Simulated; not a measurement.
# AcN (NiAs type): from the first guess to the electronic structure

Task: find the zero-pressure cell of AcN (NiAs type) and describe its electrons. This structure was made by substitution into a known type, so it needn't be the compound's stable form.

Method: DFT PBEsol, scalar-relativistic, plane waves, PAW.

1 further run of the same task is left out (it didn't finish).

## 1. The system as given

It takes space group P6_3/mmc (No. 194, hexagonal). Conventional cell: a = 4.164 Å, b = 4.164 Å, c = 5.803 Å, α = 90.00°, β = 90.00°, γ = 120.00°. Around Ac (site symmetry -3m) lie 6 N at 2.81 Å and 2 Ac at 2.90 Å. N (site symmetry -6m2) is surrounded by 6 Ac at 2.81 Å.

Coordinates:

```xyz
4
Lattice="4.1637 0.0000 0.0000 -2.0819 3.6059 0.0000 0.0000 0.0000 5.8032" Properties=species:S:1:pos:R:3 pbc="T T T"
Ac    0.0000    0.0000    0.0000
Ac    0.0000    0.0000    2.9016
N     0.0000    2.4039    1.4508
N     2.0819    1.2020    4.3524
```

## 2. At the starting volume (PBEsol, 6×6×4 mesh)

Input file input.yaml:

```yaml
crystal:
  lattice:
    - [4.1637481362, 0.0, 0.0]
    - [-2.0818740682, 3.6059116609, 0.0]
    - [0.0, 0.0, 5.8032455372]
  atoms:
    - { symbol: Ac, position: [0.0, 0.0, 0.0] }
    - { symbol: Ac, position: [0.0, 0.0, 0.5] }
    - { symbol: "N", position: [0.3333333333, 0.6666666667, 0.25] }
    - { symbol: "N", position: [0.6666666667, 0.3333333333, 0.75] }
basis:
  ecutwfc: 600
  ecutrho_ratio: 5
kpoints:
  mp_grid: { grid: [6, 6, 4] }
hamiltonian:
  xc: pbesol
scf:
  occupations: { method: gaussian, width: 0.05 }
output:
  forces: true
  stress: true
  eigenvalues: true
```

What it wrote (excerpt; [...] marks lines left out):

```text
Warning: RAYON_NUM_THREADS=4 ignored (pool sized by the plan → 4); use --threads N
[...]
Pseudopotentials: kind: paw
Pseudopotential: Ac, paw, valence charge 21, recommended cutoff 590 eV (normal), Ac.paw
Pseudopotential: N, paw, valence charge 5, recommended cutoff 420 eV (normal), N.paw
Functional definition: PBEsol
[...]
Crystal: 4 atoms, lattice volume = 87.131 Å³
Basis set: ecut = 600 eV, 2909 PW (Γ), exchange–correlation on 80×80×108 points (8 copies of the dense FFT grid, shifted against one another)
Bands: 32, of which v1, the nominal top of the filled ones, is band 26 counted from 1 (25 counted from 0)
Symmetry: 24 space group operations
Space group: P63/mmc (ITA 194), of the structure as read, at distance tolerance 4.4e-5 Å
k-points: 21 of 144
[...]
SCF iter   1: F=—  HF=-32475.521324 eV  |F-HF|=—  |Δ(HF+E_count)|=         —  Δρ=5.27e-2  dr2=2.60e0  ethr=3.10e-3  ⟨swp⟩=11.6  Hψ=3898  notcnv=0
[...]
SCF iter   7: F=-32475.065751 eV  HF=-32475.065751 eV  |F-HF|=2.39e-8  |Δ(HF+E_count)|=   1.60e-6  Δρ=7.33e-6  dr2=3.38e-8  ethr=1.92e-10  ⟨swp⟩=11.8  Hψ=3706  notcnv=0
[...]
SCF converged after 7 iterations
Free energy (F): -32475.065751 eV
[...]
E sigma→0 (E₀):  -32475.065698 eV
Entropy (-TS):   -0.000107 eV (-0.027 meV/atom)
Fermi energy:    13.275356 eV
[...]
--- Forces (eV/Å), atoms counted from 1 ---
  atom   1  Ac    -0.00000000     0.00000000    -0.00000000
  atom   2  Ac     0.00000000    -0.00000000     0.00000000
  atom   3  N      0.00000000     0.00000000    -0.00000000
  atom   4  N     -0.00000000    -0.00000000     0.00000000
[...]
--- Stress (GPa, compression-positive) ---
      -24.132790      -0.000000       0.000000
       -0.000000     -24.132790       0.000000
        0.000000       0.000000      31.364443
  P = ⅓ Tr σ = -5.6337 GPa (-56.337 kbar)
--- Band table (eV; the first three rows and the last of 21) ---
[...]
```

Wall time 3.4 s (4 threads of an x86-64 CPU, shared host); peak memory 0.63 GiB.

This gives: volume 21.783 Å³/atom, pressure -5.63 GPa, mesh gap 0.14 eV.

## 3. Shape and atoms relaxed at this volume (PBEsol, 6×6×4 mesh)

input.yaml: that of step 2 with these lines changed.

```diff
@@ -2,4 +2,4 @@
   lattice:
-    - [4.1637481362, 0.0, 0.0]
-    - [-2.0818740682, 3.6059116609, 0.0]
+    - [4.1637481362, 1.0e-10, 0.0]
+    - [-2.0818740681, 3.6059116609, 0.0]
     - [0.0, 0.0, 5.8032455372]
@@ -23 +23,5 @@
   eigenvalues: true
+relax:
+  f_tol: 0.04
+  max_steps: 40
+  cell: { stress_tol: 0.4, fix: [volume] }
```

What it wrote:

```text
Warning: RAYON_NUM_THREADS=4 ignored (pool sized by the plan → 4); use --threads N
Engine: dft, x86_64-unknown-linux-gnu
[... 4 set-up lines as earlier in the session ...]
  exchange = pbesol_x
  correlation = pbesol_c
Crystal: 4 atoms, lattice volume = 87.131 Å³
Basis set: ecut = 600 eV, 2909 PW (Γ), exchange–correlation on 80×80×108 points (8 copies of the dense FFT grid, shifted against one another)
Bands: 32, of which v1, the nominal top of the filled ones, is band 26 counted from 1 (25 counted from 0)
[... 2 set-up lines as earlier in the session ...]
k-points: 21 of 144
Non-local potential: Ac, projectors of the file, l = 0: 3, l = 1: 3, l = 2: 3, l = 3: 3
Non-local potential: N, projectors of the file, l = 0: 2, l = 1: 2, l = 2: 1
PAW form: soft (Blöchl's): semilocal exchange-correlation on the pseudo side does not see the compensation charge
PAW frozen core: Ac, regenerated for the run's functional, and the local potential with it (the file was generated under x = pbe(κ = 0.804, μ = 0.2195149727645171), c = pbe(β = 0.06672455060314922))
PAW frozen core: N, regenerated for the run's functional, and the local potential with it (the file was generated under x = pbe(κ = 0.804, μ = 0.2195149727645171), c = pbe(β = 0.06672455060314922))
PAW one-centre angular grid: Ac, 590 points (default); XC on 64 Gauss nodes
PAW one-centre angular grid: N, 110 points (default); XC on 64 Gauss nodes
Initial density: superposition of atomic densities (chi_scale 0.1, normalization cell, long waves kept (reshape's long-wave potential 0.00 eV rms))
Initial wavefunctions: pseudopotential atomic-orbital guess
Functional: x = pbesol(κ = 0.804, μ = 0.12345679012345678), c = pbesol(β = 0.046)
SCF iter   1: F=—  HF=-32475.521323 eV  |F-HF|=—  |Δ(HF+E_count)|=         —  Δρ=5.27e-2  dr2=2.60e0  ethr=3.10e-3  ⟨swp⟩=11.6  Hψ=3898  notcnv=0
preconditioner: auto → Resta (q_TF=auto, 2.503 Å⁻¹)  ε∞=4.4  [insulator: Δε(μ)=0.051 eV  Ē_g=11.378 eV  σ=0.050 eV  W_gap=0.52  n_scr=22 (ndim 8)  ℏωp=21.0 eV  f_vac=0.000  D(μ)=5.43/eV (n_scr^D=54)  ε∞_Penn≈4.4]
SCF iter   2: F=—  HF=-32475.136959 eV  |F-HF|=—  |Δ(HF+E_count)|=   3.84e-1  Δρ=2.16e-2  dr2=4.05e-1  ethr=3.10e-3  ⟨swp⟩=2.7  Hψ=1055  notcnv=0  defer=30
SCF iter   3: F=—  HF=-32475.076924 eV  |F-HF|=—  |Δ(HF+E_count)|=   6.00e-2  Δρ=8.88e-3  dr2=8.37e-2  ethr=7.80e-4  ⟨swp⟩=2.3  Hψ=743  notcnv=0  defer=30
SCF iter   4: F=—  HF=-32475.065240 eV  |F-HF|=—  |Δ(HF+E_count)|=   1.17e-2  Δρ=1.38e-3  dr2=1.98e-3  ethr=1.61e-4  ⟨swp⟩=3.4  Hψ=1002  notcnv=0  defer=30
SCF iter   5: F=—  HF=-32475.065726 eV  |F-HF|=—  |Δ(HF+E_count)|=   4.86e-4  Δρ=2.41e-4  dr2=4.03e-5  ethr=3.81e-6  ⟨swp⟩=2.3  Hψ=896  notcnv=0  defer=30
SCF iter   6: F=—  HF=-32475.065750 eV  |F-HF|=—  |Δ(HF+E_count)|=   2.40e-5  Δρ=4.31e-5  dr2=1.71e-6  ethr=7.76e-8  ⟨swp⟩=2.7  Hψ=1046  notcnv=0  defer=29
SCF iter   7: F=-32475.065751 eV  HF=-32475.065751 eV  |F-HF|=2.40e-8  |Δ(HF+E_count)|=   9.96e-7  Δρ=7.32e-6  dr2=3.37e-8  ethr=1.92e-10  ⟨swp⟩=14.3  Hψ=4058  notcnv=0
SCF 1 converged in 7 iterations: F = -32475.065751 eV  dr2 = 3.37e-8
relax step   1: F+E_penalty+E_count = -32475.06575117 eV  Δ(F+E_penalty+E_count) = +0.000e0 eV  max|allowed force component| = 5.782e-18 eV/Å  Δτ_max = 0.0000 Å  P = -5.634 GPa  Ω = 87.131 Å³  fix = [volume]  reactions: volume -5.634 GPa  (7 SCF iters, dr2 threshold 1.00e-7 eV, accepted)
[... 13 lines left out ...]
relax step   2: F+E_penalty+E_count = -32476.25499706 eV  Δ(F+E_penalty+E_count) = -1.189e0 eV  max|allowed force component| = 3.874e-17 eV/Å  Δτ_max = 0.0000 Å  P = -6.721 GPa  Ω = 87.131 Å³  energy of the carried Pulay correction = -4.641e-6 eV  fix = [volume]  reactions: volume -6.721 GPa  (7 SCF iters, dr2 threshold 4.00e-7 eV, accepted)
[... 10 lines left out ...]
relax step   3: F+E_penalty+E_count = -32476.94969215 eV  Δ(F+E_penalty+E_count) = -6.947e-1 eV  max|allowed force component| = 3.180e-17 eV/Å  Δτ_max = 0.0000 Å  P = -7.082 GPa  Ω = 87.131 Å³  energy of the carried Pulay correction = -9.409e-6 eV  fix = [volume]  reactions: volume -7.082 GPa  (6 SCF iters, dr2 threshold 4.00e-7 eV, accepted)
[... 10 lines left out ...]
relax step   4: F+E_penalty+E_count = -32477.22377593 eV  Δ(F+E_penalty+E_count) = -2.741e-1 eV  max|allowed force component| = 5.782e-17 eV/Å  Δτ_max = 0.0000 Å  P = -7.319 GPa  Ω = 87.131 Å³  energy of the carried Pulay correction = -1.421e-5 eV  fix = [volume]  reactions: volume -7.319 GPa  (6 SCF iters, dr2 threshold 4.00e-7 eV, accepted)
[... 9 lines left out ...]
relax step   5: F+E_penalty+E_count = -32477.23563967 eV  Δ(F+E_penalty+E_count) = -1.186e-2 eV  max|allowed force component| = 3.469e-18 eV/Å  Δτ_max = 0.0000 Å  P = -7.398 GPa  Ω = 87.131 Å³  energy of the carried Pulay correction = -1.549e-5 eV  fix = [volume]  reactions: volume -7.398 GPa  (5 SCF iters, dr2 threshold 4.00e-7 eV, accepted)
[... 12 lines left out ...]
relax step   6: F+E_penalty+E_count = -32477.23626089 eV  Δ(F+E_penalty+E_count) = -6.212e-4 eV  max|allowed force component| = 6.939e-18 eV/Å  Δτ_max = 0.0000 Å  P = -7.381 GPa  Ω = 87.131 Å³  fix = [volume]  reactions: volume -7.381 GPa  stress off target by 1.88e-2 GPa on what of the cell is left free  SCF on the basis re-selected at this cell (its energy is not comparable with the rows above)  (7 SCF iters)
basis re-selected at this cell: Δ(F+E_penalty+E_count) = -6.212e-4 eV, ΔP = +0.017 GPa vs the last step (what re-selecting the basis moved, of the pressure what is left beyond the Pulay correction that the steps carried, after the strain that the cell walked since its last selection, with what the two solves' SCF thresholds leave and, on support functions, any second-order correction that the steps lacked; it is no measure of the basis error at this ecutwfc). The dense FFT grid was sized anew with the basis: this SCF ran on 36×36×64 points, the steps before it on 40×40×54, so part of this shift can come from that change (see relax.cell in the input reference). This SCF's stress stands 1.88e-2 GPa from its target on what of the cell is left free (relax.cell.stress_tol is 4.00e-1 GPa) and its largest allowed force component is 6.94e-18 eV/Å (relax.f_tol is 4.00e-2 eV/Å): within both
SCF converged after 7 iterations
Free energy (F): -32477.236261 eV
Harris-Foulkes:  -32477.236261 eV  (|F-HF|=9.68e-10)
Internal energy: -32477.235854 eV  (E = F + TS)
E sigma→0 (E₀):  -32477.236057 eV
Entropy (-TS):   -0.000407 eV (-0.102 meV/atom)
Fermi energy:    13.635845 eV
--- Per-component energies (eV) ---
  E_band       = -1131.880697
  E_kinetic    = 1048.123300
  E_local      = -6554.881956  (includes V_loc(G=0)·N_el)
  E_nonlocal   = 1360.162934
  E_hartree    = 2262.622829
  E_xc         = -1346.588496
  E_vxc        = -599.570599  (∫ρ·V_xc dr)
  E_paw        = -23201.285270  (= ΣΔE_a)
  E_vpaw       = -910.962321  (= ΣTr[D̂ρ^β])
  E_aug_tail   = 0.001373  (compensation charges beyond the density's cutoff)
  E_ewald      = -6045.922384
  E_core_change = 0.531815  (= ΣΔE_core)
  E_smearing   = -0.000407  (= −TS)
  E_closure    = 0.000000  (closes the sum)
  Σ components = -32477.236261   (vs F -32477.236261, Δ=0.00e0)
--- Forces (eV/Å), atoms counted from 1 ---
  atom   1  Ac     0.00000000    -0.00000000     0.00000000
  atom   2  Ac     0.00000000     0.00000000     0.00000000
  atom   3  N      0.00000000     0.00000000    -0.00000000
  atom   4  N      0.00000000    -0.00000000     0.00000000
  max |Σ_I F_I| component: 9.25e-18 eV/Å
--- Stress (GPa, compression-positive) ---
       -7.390859      -0.000000      -0.000000
       -0.000000      -7.390859       0.000000
       -0.000000       0.000000      -7.362688
  P = ⅓ Tr σ = -7.3815 GPa (-73.815 kbar)
--- Band table (eV; the first three rows and the last of 21) ---
  k-point 0: bands = ["-59.7522", "-59.7470", "-59.7252", "-59.7252", "-59.7243", "-59.7243", "-59.7019", "-59.7019", "-59.7018", "-59.7018", "-20.8671", "-20.6405", "-2.7479", "-0.0354", "-0.0354", "0.3163", "0.3163", "0.4544", "1.4722", "3.2263", "10.3012", "11.6710", "11.6710", "12.8631", "12.8820", "12.8820", "13.5512", "15.3759", "16.6933", "16.6933", "16.9709", "17.1018"]
[... 3 lines left out ...]
--- Relaxed structure (5 steps of the walk, 5 accepted, 1 SCFs on fresh bases) ---
  F+E_penalty+E_count = -32477.23626089 eV   max|allowed force component| = 6.939e-18 eV/Å   (the final SCF, on the basis selected at the relaxed cell)
  cell:  # Å, volume = 87.1306 Å³
    - [3.8600400035020903, 4.635291922712592e-11, 5.652641792876055e-36]
    - [-1.9300200017911882, 3.3428927026338076, -2.826320896496813e-36]
    - [7.87839878510303e-36, 4.9873246261371674e-101, 6.752370093317595]
  atoms:
    - { symbol: Ac, position: [-2.8734856442319985e-36, 2.520996214336754e-35, 2.2124745334791558e-35] }
    - { symbol: Ac, position: [-3.713015408578931e-36, 2.25672626635269e-35, 0.5000000000000001] }
    - { symbol: N, position: [0.33333333333333337, 0.6666666666666666, 0.25000000000000006] }
    - { symbol: N, position: [0.6666666666666667, 0.3333333333333333, 0.7500000000000001] }
```

Run time: 22 s. Hardware: 4 threads of an x86-64 CPU, shared host; peak memory 0.67 GiB.

Step by step:

| step | energy from step 1 (meV/atom) | largest force component (eV/Å) | pressure (GPa) | volume (Å³/atom) |
| --- | --- | --- | --- | --- |
| 1 | 0.0 | 0.000 | -5.63 | 21.783 |
| 2 | -297.3 | 0.000 | -6.72 | 21.783 |
| 3 | -471.0 | 0.000 | -7.08 | 21.783 |
| 4 | -539.5 | 0.000 | -7.32 | 21.783 |
| 5 | -542.5 | 0.000 | -7.40 | 21.783 |
| 6 | -542.6 | 0.000 | -7.38 | 21.783 |

Step 1 is the start. Step 6 repeats the geometry before it on a plane-wave basis chosen anew for the final cell, which shifts the energy by -0.2 meV/atom.

Read off: volume 21.783 Å³/atom, pressure -7.38 GPa, no gap.

## 4. Next volume: 20.711 Å³/atom, shape and atoms relaxed (PBEsol, 6×6×4 mesh)

input.yaml: that of step 3 with these lines changed.

```diff
@@ -2,5 +2,5 @@
   lattice:
-    - [4.1637481362, 1.0e-10, 0.0]
-    - [-2.0818740681, 3.6059116609, 0.0]
-    - [0.0, 0.0, 5.8032455372]
+    - [3.7956547811, 0.0, 0.0]
+    - [-1.8978273906, 3.2871334644, 0.0]
+    - [0.0, 0.0, 6.6397409885]
   atoms:
```

What it wrote (excerpt; [...] marks lines left out):

```text
Warning: RAYON_NUM_THREADS=4 ignored (pool sized by the plan → 4); use --threads N
[...]
[... 4 set-up lines as earlier in the session ...]
[...]
Crystal: 4 atoms, lattice volume = 82.843 Å³
Basis set: ecut = 600 eV, 2781 PW (Γ), exchange–correlation on 72×72×120 points (8 copies of the dense FFT grid, shifted against one another)
Bands: 32, of which v1, the nominal top of the filled ones, is band 26 counted from 1 (25 counted from 0)
[... 2 set-up lines as earlier in the session ...]
k-points: 21 of 144
[...]
SCF iter   1: F=—  HF=-32477.558530 eV  |F-HF|=—  |Δ(HF+E_count)|=         —  Δρ=3.68e-2  dr2=9.22e-1  ethr=3.10e-3  ⟨swp⟩=10.3  Hψ=3559  notcnv=0  defer=1
[...]
  atom   3  N     -0.00000000     0.00000000     0.00000000
  atom   4  N      0.00000000    -0.00000000    -0.00000000
[...]
--- Stress (GPa, compression-positive) ---
       -3.378699      -0.000000       0.000000
       -0.000000      -3.378699       0.000000
        0.000000       0.000000      -2.966931
  P = ⅓ Tr σ = -3.2414 GPa (-32.414 kbar)
--- Band table (eV; the first three rows and the last of 21) ---
[...]
--- Relaxed structure (1 steps of the walk, 1 accepted, 1 SCFs on fresh bases) ---
  F+E_penalty+E_count = -32477.38082236 eV   max|allowed force component| = 4.395e-17 eV/Å   (the final SCF, on the basis selected at the relaxed cell)
  cell:  # Å, volume = 82.8429 Å³
    - [3.795654781083567, 2.8867598812155558e-11, 0.0]
    - [-1.8978273905667835, 3.2871334643997976, 0.0]
    - [0.0, 0.0, 6.6397409885]
  atoms:
    - { symbol: Ac, position: [0.0, 0.0, 0.0] }
    - { symbol: Ac, position: [0.0, 0.0, 0.5] }
    - { symbol: N, position: [0.3333333333333333, 0.6666666666666665, 0.25] }
    - { symbol: N, position: [0.6666666666666666, 0.33333333333333326, 0.75] }
```

Run time: 6.1 s. Hardware: 4 threads of an x86-64 CPU, shared host; peak memory 0.64 GiB.

How the relaxation went:

| step | energy from step 1 (meV/atom) | largest force component (eV/Å) | pressure (GPa) | volume (Å³/atom) |
| --- | --- | --- | --- | --- |
| 1 | 0.0 | 0.000 | -3.24 | 20.711 |
| 2 | 0.0 | 0.000 | -3.24 | 20.711 |

Step 1 is the start. Step 2 repeats the geometry before it on a plane-wave basis chosen anew for the final cell, which leaves the energy as it was. The run keeps the 24 symmetry operations that it found, so it can't reach a distortion that breaks them.

Read off: volume 20.711 Å³/atom, pressure -3.24 GPa, a metal on this mesh.

## 5. Volume 20.042 Å³/atom, shape and atoms relaxed (PBEsol, 6×6×4 mesh)

input.yaml: that of step 4 with these lines changed.

```diff
@@ -2,5 +2,5 @@
   lattice:
-    - [3.7956547811, 0.0, 0.0]
-    - [-1.8978273906, 3.2871334644, 0.0]
-    - [0.0, 0.0, 6.6397409885]
+    - [3.7543814096, 0.0, 0.0]
+    - [-1.8771907048, 3.2513896762, 0.0]
+    - [0.0, 0.0, 6.5675414572]
   atoms:
```

What it wrote (excerpt; [...] marks lines left out):

```text
Warning: RAYON_NUM_THREADS=4 ignored (pool sized by the plan → 4); use --threads N
[...]
[... 4 set-up lines as earlier in the session ...]
[...]
Crystal: 4 atoms, lattice volume = 80.170 Å³
Basis set: ecut = 600 eV, 2649 PW (Γ), exchange–correlation on 72×72×120 points (8 copies of the dense FFT grid, shifted against one another)
Bands: 32, of which v1, the nominal top of the filled ones, is band 26 counted from 1 (25 counted from 0)
[... 1 set-up line as earlier in the session ...]
Space group: P63/mmc (ITA 194), of the structure as read, at distance tolerance 4.3e-5 Å
k-points: 21 of 144
[...]
SCF iter   1: F=—  HF=-32477.586579 eV  |F-HF|=—  |Δ(HF+E_count)|=         —  Δρ=3.64e-2  dr2=9.18e-1  ethr=3.10e-3  ⟨swp⟩=10.5  Hψ=3574  notcnv=0
[...]
  atom   4  N      0.00000000     0.00000000     0.00000000
[...]
--- Stress (GPa, compression-positive) ---
       -0.074071       0.000000       0.000000
        0.000000      -0.074071      -0.000000
        0.000000      -0.000000      -0.079408
  P = ⅓ Tr σ = -0.0759 GPa (-0.759 kbar)
--- Band table (eV; the first three rows and the last of 21) ---
[...]
--- Relaxed structure (3 steps of the walk, 2 accepted, 1 SCFs on fresh bases) ---
  F+E_penalty+E_count = -32477.40945270 eV   max|allowed force component| = 3.469e-18 eV/Å   (the final SCF, on the basis selected at the relaxed cell)
  cell:  # Å, volume = 80.1697 Å³
    - [3.7501557071359097, 0.0, 0.0]
    - [-1.8750778535679549, 3.247730110526893, 0.0]
    - [0.0, 0.0, 6.582350501994762]
  atoms:
    - { symbol: Ac, position: [-6.817174952385417e-35, -6.170214047505447e-37, 0.0] }
    - { symbol: Ac, position: [-7.137788679101066e-35, -6.170214047505447e-37, 0.5] }
    - { symbol: N, position: [0.33333333333333337, 0.6666666666666667, 0.25] }
    - { symbol: N, position: [0.6666666666666667, 0.33333333333333337, 0.75] }
```

Wall time 12 s (4 threads of an x86-64 CPU, shared host); peak memory 0.64 GiB.

How the relaxation went:

| step | energy from step 1 (meV/atom) | largest force component (eV/Å) | pressure (GPa) | volume (Å³/atom) |
| --- | --- | --- | --- | --- |
| 1 | 0.0 | 0.000 | -0.05 | 20.042 |
| 2 | 2.0 | 0.000 | -0.19 | 20.042 |
| 3 | -0.1 | 0.000 | -0.08 | 20.042 |
| 4 | -0.1 | 0.000 | -0.08 | 20.042 |

Step 1 is the start. Step 2 was tried and not accepted. Step 4 repeats the geometry before it on a plane-wave basis chosen anew for the final cell, which leaves the energy as it was.

In short: volume 20.042 Å³/atom, pressure -0.08 GPa, no gap.

## 6. The same volume on a finer mesh, shape and atoms relaxed

input.yaml: that of step 5 with these lines changed.

```diff
@@ -2,5 +2,5 @@
   lattice:
-    - [3.7543814096, 0.0, 0.0]
-    - [-1.8771907048, 3.2513896762, 0.0]
-    - [0.0, 0.0, 6.5675414572]
+    - [3.7501557071, 0.0, 0.0]
+    - [-1.8750778536, 3.2477301105, 0.0]
+    - [0.0, 0.0, 6.582350502]
   atoms:
@@ -14,3 +14,3 @@
 kpoints:
-  mp_grid: { grid: [6, 6, 4] }
+  mp_grid: { grid: [10, 10, 6] }
 hamiltonian:
@@ -24,4 +24,4 @@
 relax:
-  f_tol: 0.04
+  f_tol: 0.01
   max_steps: 40
-  cell: { stress_tol: 0.4, fix: [volume] }
+  cell: { stress_tol: 0.1, fix: [volume] }
```

What it wrote (excerpt; [...] marks lines left out):

```text
Warning: RAYON_NUM_THREADS=4 ignored (pool sized by the plan → 4); use --threads N
[...]
[... 4 set-up lines as earlier in the session ...]
[...]
Crystal: 4 atoms, lattice volume = 80.170 Å³
Basis set: ecut = 600 eV, 2661 PW (Γ), exchange–correlation on 72×72×120 points (8 copies of the dense FFT grid, shifted against one another)
Bands: 32, of which v1, the nominal top of the filled ones, is band 26 counted from 1 (25 counted from 0)
[... 2 set-up lines as earlier in the session ...]
k-points: 56 of 600
[...]
SCF iter   1: F=—  HF=-32477.586059 eV  |F-HF|=—  |Δ(HF+E_count)|=         —  Δρ=3.64e-2  dr2=9.20e-1  ethr=3.10e-3  ⟨swp⟩=10.4  Hψ=9638  notcnv=0  defer=3
[...]
  atom   3  N     -0.00000000     0.00000000    -0.00000000
  atom   4  N     -0.00000000    -0.00000000     0.00000000
[...]
--- Stress (GPa, compression-positive) ---
        0.030163      -0.000000       0.000000
       -0.000000       0.030163      -0.000000
        0.000000      -0.000000      -0.114398
  P = ⅓ Tr σ = -0.0180 GPa (-0.180 kbar)
--- Band table (eV; the first three rows and the last of 56) ---
[...]
--- Relaxed structure (1 steps of the walk, 1 accepted, 1 SCFs on fresh bases) ---
  F+E_penalty+E_count = -32477.40910490 eV   max|allowed force component| = 4.510e-17 eV/Å   (the final SCF, on the basis selected at the relaxed cell)
  cell:  # Å, volume = 80.1697 Å³
    - [3.750155707102428, 2.8867513724280367e-11, 0.0]
    - [-1.875077853576214, 3.2477301104834635, 0.0]
    - [0.0, 0.0, 6.582350502]
  atoms:
    - { symbol: Ac, position: [0.0, 0.0, 0.0] }
    - { symbol: Ac, position: [0.0, 0.0, 0.5000000000000001] }
    - { symbol: N, position: [0.3333333333333333, 0.6666666666666666, 0.25000000000000006] }
    - { symbol: N, position: [0.6666666666666666, 0.3333333333333333, 0.7500000000000001] }
```

It took 14 s on 4 threads of an x86-64 CPU, shared host; peak memory 0.71 GiB.

Relaxation path:

| step | energy from step 1 (meV/atom) | largest force component (eV/Å) | pressure (GPa) | volume (Å³/atom) |
| --- | --- | --- | --- | --- |
| 1 | 0.0 | 0.000 | -0.02 | 20.042 |
| 2 | 0.0 | 0.000 | -0.02 | 20.042 |

Step 1 is the start. Step 2 repeats the geometry before it on a plane-wave basis chosen anew for the final cell, which leaves the energy as it was.

Result: volume 20.042 Å³/atom, pressure -0.02 GPa, a metal on this mesh.

[end of part 1 of 2]
